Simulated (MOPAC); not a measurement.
# C2H8GeS (SMILES C[S][GeH2][CH3]): PM3, part 2 of 2

MOPAC 23.2.5.

## 3. The doublet cation: the energy at PM3

c2h8ges.mop

```
DISP UHF 1SCF CHARGE=1 PM3 AUX(PRECISION=6) T=10M THREADS=1
C2H8GeS

C      0.432524 1     2.137012 1     0.240960 1
S     -0.741727 1     1.431405 1    -0.925267 1
Ge    -1.071084 1    -0.719826 1    -0.156647 1
C      0.579931 1    -1.766655 1    -0.221668 1
H      0.701098 1     3.131779 1    -0.139148 1
H      0.017924 1     2.266581 1     1.246665 1
H      1.357039 1     1.555984 1     0.333491 1
H     -2.106284 1    -1.334914 1    -1.064044 1
H     -1.598497 1    -0.732476 1     1.254340 1
H      0.417079 1    -2.761671 1     0.193275 1
H      0.922679 1    -1.871611 1    -1.251287 1
H      1.360607 1    -1.271668 1     0.357461 1
```

Launch:

```sh
$ mopac c2h8ges.mop
```

c2h8ges.out:

```text
MOPAC v23.2.5
PM3 CALCULATION RESULTS

 *  PM3        - The PM3 Hamiltonian to be used
 *  UHF        - UNRESTRICTED HARTREE-FOCK CALCULATION
 *
 *
 *
 *                 CHARGE ON SYSTEM = +1
 *
 *
 *
 *  1SCF       - DO 1 SCF AND THEN STOP
 *  THREADS=1  - MULTI-THREADING NOT USED
 *  AUX        - OUTPUT AUXILIARY INFORMATION
 *  DISP       - PRINT DISPERSION AND HYDROGEN BOND ENERGIES
DISP UHF 1SCF CHARGE=1 PM3 AUX(PRECISION=6) T=10M THREADS=1
 C2H8GeS

   ATOM   CHEMICAL          X               Y               Z
  NUMBER   SYMBOL      (ANGSTROMS)     (ANGSTROMS)     (ANGSTROMS)

     1       C          0.43252400  *   2.13701200  *   0.24096000  *
     2       S         -0.74172700  *   1.43140500  *  -0.92526700  *
     3      Ge         -1.07108400  *  -0.71982600  *  -0.15664700  *
     4       C          0.57993100  *  -1.76665500  *  -0.22166800  *
     5       H          0.70109800  *   3.13177900  *  -0.13914800  *
     6       H          0.01792400  *   2.26658100  *   1.24666500  *
     7       H          1.35703900  *   1.55598400  *   0.33349100  *
     8       H         -2.10628400  *  -1.33491400  *  -1.06404400  *
     9       H         -1.59849700  *  -0.73247600  *   1.25434000  *
    10       H          0.41707900  *  -2.76167100  *   0.19327500  *
    11       H          0.92267900  *  -1.87161100  *  -1.25128700  *
    12       H          1.36060700  *  -1.27166800  *   0.35746100  *

          CARTESIAN COORDINATES

    NO.       ATOM           X           Y           Z

     1         C          0.4325      2.1370      0.2410
     2         S         -0.7417      1.4314     -0.9253
     3        Ge         -1.0711     -0.7198     -0.1566
     4         C          0.5799     -1.7667     -0.2217
     5         H          0.7011      3.1318     -0.1391
     6         H          0.0179      2.2666      1.2467
     7         H          1.3570      1.5560      0.3335
     8         H         -2.1063     -1.3349     -1.0640
     9         H         -1.5985     -0.7325      1.2543
    10         H          0.4171     -2.7617      0.1933
    11         H          0.9227     -1.8716     -1.2513
    12         H          1.3606     -1.2717      0.3575

           Empirical Formula: C2 H8 S Ge  =    12 atoms

      MOLECULAR POINT GROUP   :   C1

          UHF CALCULATION, NO. OF ALPHA ELECTRONS =   13
                           NO. OF BETA  ELECTRONS =   12

 -------------------------------------------------------------------------------
 DISP UHF 1SCF CHARGE=1 PM3 AUX(PRECISION=6) T=10M THREADS=1
 C2H8GeS

     1SCF WAS SPECIFIED, SO BFGS WAS NOT USED
     SCF FIELD WAS ACHIEVED

                              PM3 CALCULATION

          FINAL HEAT OF FORMATION =        197.21509 KCAL/MOL =     825.14795 KJ/MOL

          TOTAL ENERGY            =     -14427.13961 KCAL/MOL = ELECTRONIC ENERGY + CORE-CORE REPULSION
          ENERGY OF ATOMS         =      14624.35471 KCAL/MOL
                              SUM =        197.21509 KCAL/MOL
          DISPERSION ENERGY       =          0.00000 KCAL/MOL
                              SUM =        197.21509 KCAL/MOL = FINAL HEAT OF FORMATION

          TOTAL ENERGY            =       -625.61999 EV
          ELECTRONIC ENERGY       =      -2049.10677 EV
          CORE-CORE REPULSION     =       1423.48679 EV
          COSMO AREA              =        138.91 SQUARE ANGSTROMS
          COSMO VOLUME            =        133.47 CUBIC ANGSTROMS

          IONIZATION POTENTIAL    =         15.616045 EV
          ALPHA SOMO LUMO (EV)    =        -16.106 -7.374
          BETA  SOMO LUMO (EV)    =        -15.616 -8.204
          NO. OF ALPHA ELECTRONS  =         13
          NO. OF BETA  ELECTRONS  =         12
          MOLECULAR WEIGHT        =        136.7352         POINT GROUP:  C1

          MOLECULAR DIMENSIONS (Angstroms)

            Atom       Atom       Distance
            H    10    H     5     5.90965
            H    12    H     8     3.74454
            H    11    H     9     3.34842

          SCF CALCULATIONS        =          1

          WALL-CLOCK TIME         =      0.016 SECONDS
          COMPUTATION TIME        =      0.016 SECONDS

   ATOM   CHEMICAL          X               Y               Z
  NUMBER   SYMBOL      (ANGSTROMS)     (ANGSTROMS)     (ANGSTROMS)

     1       C          0.43252400  *   2.13701200  *   0.24096000  *
     2       S         -0.74172700  *   1.43140500  *  -0.92526700  *
     3      Ge         -1.07108400  *  -0.71982600  *  -0.15664700  *
     4       C          0.57993100  *  -1.76665500  *  -0.22166800  *
     5       H          0.70109800  *   3.13177900  *  -0.13914800  *
     6       H          0.01792400  *   2.26658100  *   1.24666500  *
     7       H          1.35703900  *   1.55598400  *   0.33349100  *
     8       H         -2.10628400  *  -1.33491400  *  -1.06404400  *
     9       H         -1.59849700  *  -0.73247600  *   1.25434000  *
    10       H          0.41707900  *  -2.76167100  *   0.19327500  *
    11       H          0.92267900  *  -1.87161100  *  -1.25128700  *
    12       H          1.36060700  *  -1.27166800  *   0.35746100  *

                             CARTESIAN COORDINATES

   1    C        0.432524000     2.137012000     0.240960000
   2    S       -0.741727000     1.431405000    -0.925267000
   3   Ge       -1.071084000    -0.719826000    -0.156647000
   4    C        0.579931000    -1.766655000    -0.221668000
   5    H        0.701098000     3.131779000    -0.139148000
   6    H        0.017924000     2.266581000     1.246665000
   7    H        1.357039000     1.555984000     0.333491000
   8    H       -2.106284000    -1.334914000    -1.064044000
   9    H       -1.598497000    -0.732476000     1.254340000
  10    H        0.417079000    -2.761671000     0.193275000
  11    H        0.922679000    -1.871611000    -1.251287000
  12    H        1.360607000    -1.271668000     0.357461000

           Empirical Formula: C2 H8 S Ge  =    12 atoms

      MOLECULAR POINT GROUP   :   C1

          ALPHA EIGENVALUES
 -37.92948 -33.20170 -28.86682 -21.37268 -20.90375 -19.87123 -19.25172 -18.56099
 -18.06360 -17.58980 -16.71124 -16.25536 -16.10642  -7.37402  -5.67374  -4.59814
  -4.22008  -1.92294  -1.61626  -1.53635  -1.26379   0.05063   0.19179   0.34668

           BETA EIGENVALUES
 -37.05659 -33.11592 -25.90404 -20.87758 -20.04367 -19.60923 -18.96349 -18.47871
 -17.70707 -16.33905 -16.29181 -15.61604  -8.20429  -7.05489  -5.15899  -4.45104
  -4.08704  -1.87861  -1.58071  -1.51011  -1.29357   0.07945   0.22455   0.36662

              NET ATOMIC CHARGES AND DIPOLE CONTRIBUTIONS

  ATOM NO.   TYPE          CHARGE      No. of ELECS.   s-Pop       p-Pop
    1          C          -0.250835        4.2508     1.15848     3.09236
    2          S           0.457289        5.5427     1.90712     3.63559
    3         Ge           0.446108        3.5539     0.70905     2.84484
    4          C          -0.232931        4.2329     1.16526     3.06767
    5          H           0.131975        0.8680     0.86803
    6          H           0.135002        0.8650     0.86500
    7          H           0.126532        0.8735     0.87347
    8          H          -0.026509        1.0265     1.02651
    9          H          -0.037769        1.0378     1.03777
   10          H           0.103867        0.8961     0.89613
   11          H           0.080121        0.9199     0.91988
   12          H           0.067151        0.9328     0.93285
 DIPOLE           X         Y         Z       TOTAL
 POINT-CHG.     0.848     3.302    -0.449     3.439
 HYBRID         0.812     0.125     0.934     1.243
 SUM            1.660     3.427     0.485     3.838

          ATOMIC ORBITAL ELECTRON POPULATIONS

     Atom    s        px        py        pz
    1  C   1.15848   0.99937   1.07927   1.01372
    2  S   1.90712   1.10530   1.30971   1.22059
    3 Ge   0.70905   1.03088   0.78340   1.03056
    4  C   1.16526   0.96294   1.04508   1.05965
    5  H   0.86803
    6  H   0.86500
    7  H   0.87347
    8  H   1.02651
    9  H   1.03777
   10  H   0.89613
   11  H   0.91988
   12  H   0.93285

                    (SZ)    =    0.500000
                    (S**2)  =    0.809517

          ATOMIC ORBITAL SPIN POPULATIONS

    Atom   Total    s     px     py     pz
         Atomic
    1  C -0.1258 -0.014 -0.042 -0.026 -0.044
    2  S  1.1800  0.016  0.558  0.234  0.372
    3 Ge -0.2865 -0.039 -0.049 -0.142 -0.057
    4  C  0.0757  0.009  0.040  0.021  0.006
    5  H  0.0111  0.011
    6  H  0.0405  0.041
    7  H  0.0333  0.033
    8  H  0.0227  0.023
    9  H  0.0674  0.067
   10  H -0.0086 -0.009
   11  H -0.0045 -0.004
   12  H -0.0055 -0.005

 *                    *
 * JOB ENDED NORMALLY *
 *                    *

 TOTAL JOB TIME:             0.02 SECONDS

 == MOPAC DONE ==
```

Wall time 0.04 s (1 thread of Arm Neoverse N1, shared host).

## 4. Results

This closing draws on all 2 parts.

Level: PM3.

```
                                          quantity           value
                     run 2, PM3: heat of formation   -2.2 kcal/mol
            run 2, PM3: lowest harmonic wavenumber         29 cm⁻¹
           run 2, PM3: highest harmonic wavenumber       3248 cm⁻¹
                     run 2, PM3: zero-point energy    233.4 kJ/mol
                      doublet cation: total energy    -22.99111 Eh
        doublet cation: HOMO energy (over α and β)       -15.62 eV
        doublet cation: LUMO energy (over α and β)        -8.20 eV
                 doublet cation: heat of formation  197.2 kcal/mol
                              doublet cation: ⟨S²⟩           0.810
vertical ionisation energy (to the doublet cation)        8.646 eV
```

In words: Removing an electron at fixed nuclei costs 8.65 eV (834 kJ/mol). 
